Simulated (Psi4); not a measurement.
**BP86/cc-pVTZ (sweep point 9) run of GaNH4 (GaH2(NH2))**

What is the vertical ionisation energy of GaNH4 (GaH2(NH2)) at BP86/cc-pVTZ (sweep point 9)? 

The results are computed with Psi4 1.11.

15 further runs of the same task are left out: 13 that didn't finish, 2 set aside as unsound or not needed.

### 1 Starting point

GaNH4: 6 atoms, total charge 0, spin state singlet. As SMILES, `[H][Ga]([H])[NH2]`. The shape comes from GFN2-xTB, which is rough for such elements, and wasn't checked as a minimum.

Bond lengths: Ga1–N4 1.802 Å, Ga1–H2 1.547 Å, Ga1–H3 1.547 Å, N4–H5 1.013 Å, N4–H6 1.014 Å. Angles: Ga1–N4–H5 125.6°, Ga1–N4–H6 126.0°, H2–Ga1–N4 119.2°, H3–Ga1–N4 119.0°, H5–N4–H6 108.4°, H2–Ga1–H3 121.8°.

### 2 The energy at BP86/cc-pVTZ (sweep point 9)

Contents of job.py:

```python
import psi4

psi4.set_memory('1600 MB')
psi4.set_num_threads(1)
psi4.set_output_file('gah4n.out', False)

m = psi4.geometry("""
0 1
Ga     0.424050     0.733460     0.007650
H      1.890040     0.754090     0.501460
H     -0.291350     2.018260    -0.474150
N     -0.478200    -0.825800    -0.001250
H     -1.435720    -0.951110    -0.308080
H     -0.108820    -1.728900     0.274370
symmetry c1
""")

psi4.set_options({
    'puream': True,
    'scf_type': 'pk',
    'dft_radial_points': 99,
    'dft_spherical_points': 590,
})

result = psi4.energy("bp86/cc-pVTZ")
print(f'total energy {result:.8f} hartree = {result * 27.211386:.5f} eV')
```

On the command line:

```sh
python job.py
```

gah4n.out:

```text
[...]
  Running in c1 symmetry.
[...]
  Nuclear repulsion =  108.906552615978484
[...]
  Multiplicity = 1
[...]
  Nalpha       = 21
  Nbeta        = 21
[...]
    Number of basis functions: 129
[...]
   @RKS iter   1: -1980.64610755077024   -1.60016e+00   1.75884e-02 ADIIS/DIIS
[...]
   @RKS iter  10: -1982.33955083325191   -5.49680e-08   3.71793e-07 DIIS
[...]
    Orbital Energies [Eh]
    ---------------------
    Doubly Occupied:
       1A   -371.057018     2A    -45.356770     3A    -40.200774
       4A    -40.196691     5A    -40.196198     6A    -13.988025
       7A     -5.263733     8A     -3.595952     9A     -3.585087
      10A     -3.584726    11A     -0.775532    12A     -0.730282
      13A     -0.726746    14A     -0.726392    15A     -0.724294
      16A     -0.709651    17A     -0.429330    18A     -0.423835
      19A     -0.311981    20A     -0.263831    21A     -0.228886
[...]
  @RKS Final Energy: -1982.33955083325191
   => Energetics <=
    Nuclear Repulsion Energy =            108.9065526159784838
    One-Electron Energy =               -2977.5194821226064050
    Two-Electron Energy =                 969.9583253575087838
    DFT Exchange-Correlation Energy =     -83.6849466841325977
    Empirical Dispersion Energy =           0.0000000000000000
    VV10 Nonlocal Energy =                  0.0000000000000000
    Total Energy =                      -1982.3395508332519057
[...]
 Multipole Moments:
 ------------------------------------------------------------------------------------
     Multipole            Electronic (a.u.)      Nuclear  (a.u.)        Total (a.u.)
 ------------------------------------------------------------------------------------
 L = 1.  Multiply by 2.5417464519 to convert [e a0] to [Debye]
 Dipole X            :          1.7289327           -1.9963096           -0.2673769
 Dipole Y            :          2.9815487           -3.4536159           -0.4720672
 Dipole Z            :          0.0241407           -0.0398680           -0.0157273
 Magnitude           :                                                    0.5427570
[...]
```

The script printed:

```text
total energy -1982.33955083 hartree = -53942.20670 eV
```

Wall time 26 s (1 thread of Intel Xeon 6975P-C (Granite Rapids), shared host); peak memory 1.7 GiB.

### 3 The doublet cation

Contents of run.py:

```python
import psi4

psi4.set_memory('1600 MB')
psi4.set_num_threads(1)
psi4.core.set_output_file('run.log', False)

m = psi4.geometry("""
1 2
Ga     0.424050     0.733460     0.007650
H      1.890040     0.754090     0.501460
H     -0.291350     2.018260    -0.474150
N     -0.478200    -0.825800    -0.001250
H     -1.435720    -0.951110    -0.308080
H     -0.108820    -1.728900     0.274370
units angstrom
symmetry c1
""")

psi4.set_options(dict(reference='uks', puream=True, scf_type='pk', dft_radial_points=99, dft_spherical_points=590, maxiter=150))

e_tot, wfn = psi4.energy("bp86/cc-pVTZ", return_wfn=True)
print(f'total energy {e_tot:.8f} hartree = {e_tot * 27.211386:.5f} eV')
```

On the command line:

```sh
python run.py
```

run.log:

```text
[...]
  Running in c1 symmetry.
[...]
  Nuclear repulsion =  108.906552615978484
[...]
  Multiplicity = 2
[...]
  Nalpha       = 21
  Nbeta        = 20
[...]
    Number of basis functions: 129
[...]
   @UKS iter   1: -1980.52860227504470   -1.48265e+00   1.67394e-02 ADIIS/DIIS
[...]
   @UKS iter 100: -1981.97586993829213   -7.21855e-08   6.20624e-07 DIIS
[...]
   @S^2 Observed:                7.553931102E-01
[...]
    Orbital Energies [Eh]
    ---------------------
    Alpha Occupied:
       1A   -371.321756     2A    -45.620906     3A    -40.465092
       4A    -40.460625     5A    -40.460553     6A    -14.315802
       7A     -5.528746     8A     -3.861290     9A     -3.850376
      10A     -3.849140    11A     -1.082299    12A     -0.995220
      13A     -0.992931    14A     -0.990645    15A     -0.989197
      16A     -0.981960    17A     -0.720358    18A     -0.701604
      19A     -0.574458    20A     -0.559443    21A     -0.507328
    Alpha Virtual:
      22A     -0.286608    23A     -0.231950    24A     -0.179438
      25A     -0.137629    26A     -0.119505    27A     -0.117680
[...]
  @UKS Final Energy: -1981.97586993829213
   => Energetics <=
    Nuclear Repulsion Energy =            108.9065526159784838
    One-Electron Energy =               -2966.1331947198650596
    Two-Electron Energy =                 958.6541361690378835
    DFT Exchange-Correlation Energy =     -83.4033640034433716
    Empirical Dispersion Energy =           0.0000000000000000
    VV10 Nonlocal Energy =                  0.0000000000000000
    Total Energy =                      -1981.9758699382921350
[...]
 Multipole Moments:
 ------------------------------------------------------------------------------------
     Multipole            Electronic (a.u.)      Nuclear  (a.u.)        Total (a.u.)
 ------------------------------------------------------------------------------------
 L = 1.  Multiply by 2.5417464519 to convert [e a0] to [Debye]
 Dipole X            :          1.3236802           -1.9963096           -0.6726294
 Dipole Y            :          2.2920047           -3.4536159           -1.1616111
 Dipole Z            :          0.0181805           -0.0398680           -0.0216875
 Magnitude           :                                                    1.3424757
[...]
```

On the terminal:

```text
total energy -1981.97586994 hartree = -53932.31044 eV
```

It took 2.8 min on 1 thread of Intel Xeon 6975P-C (Granite Rapids), shared host; peak memory 1.7 GiB.

### 4 Results

At BP86/cc-pVTZ (sweep point 9):

| quantity | value |
| --- | --- |
| singlet GaNH4: total energy | -1982.33955 Eh |
| singlet GaNH4: dipole moment | 1.38 D |
| singlet GaNH4: HOMO energy | -6.23 eV |
| singlet GaNH4: LUMO energy | -1.55 eV |
| singlet GaNH4: HOMO–LUMO gap | 4.68 eV |
| doublet cation: total energy | -1981.97587 Eh |
| doublet cation: HOMO energy (highest over α and β) | -13.40 eV |
| doublet cation: LUMO energy (lowest over α and β) | -13.35 eV |
| doublet cation: ⟨S²⟩ | 0.755 |
| vertical ionisation energy (to the doublet cation) | 9.896 eV |

In words: The vertical ionisation energy comes to 9.90 eV (955 kJ/mol). The negative HOMO energy of the first species, 6.23 eV, lies 3.67 eV below that difference.
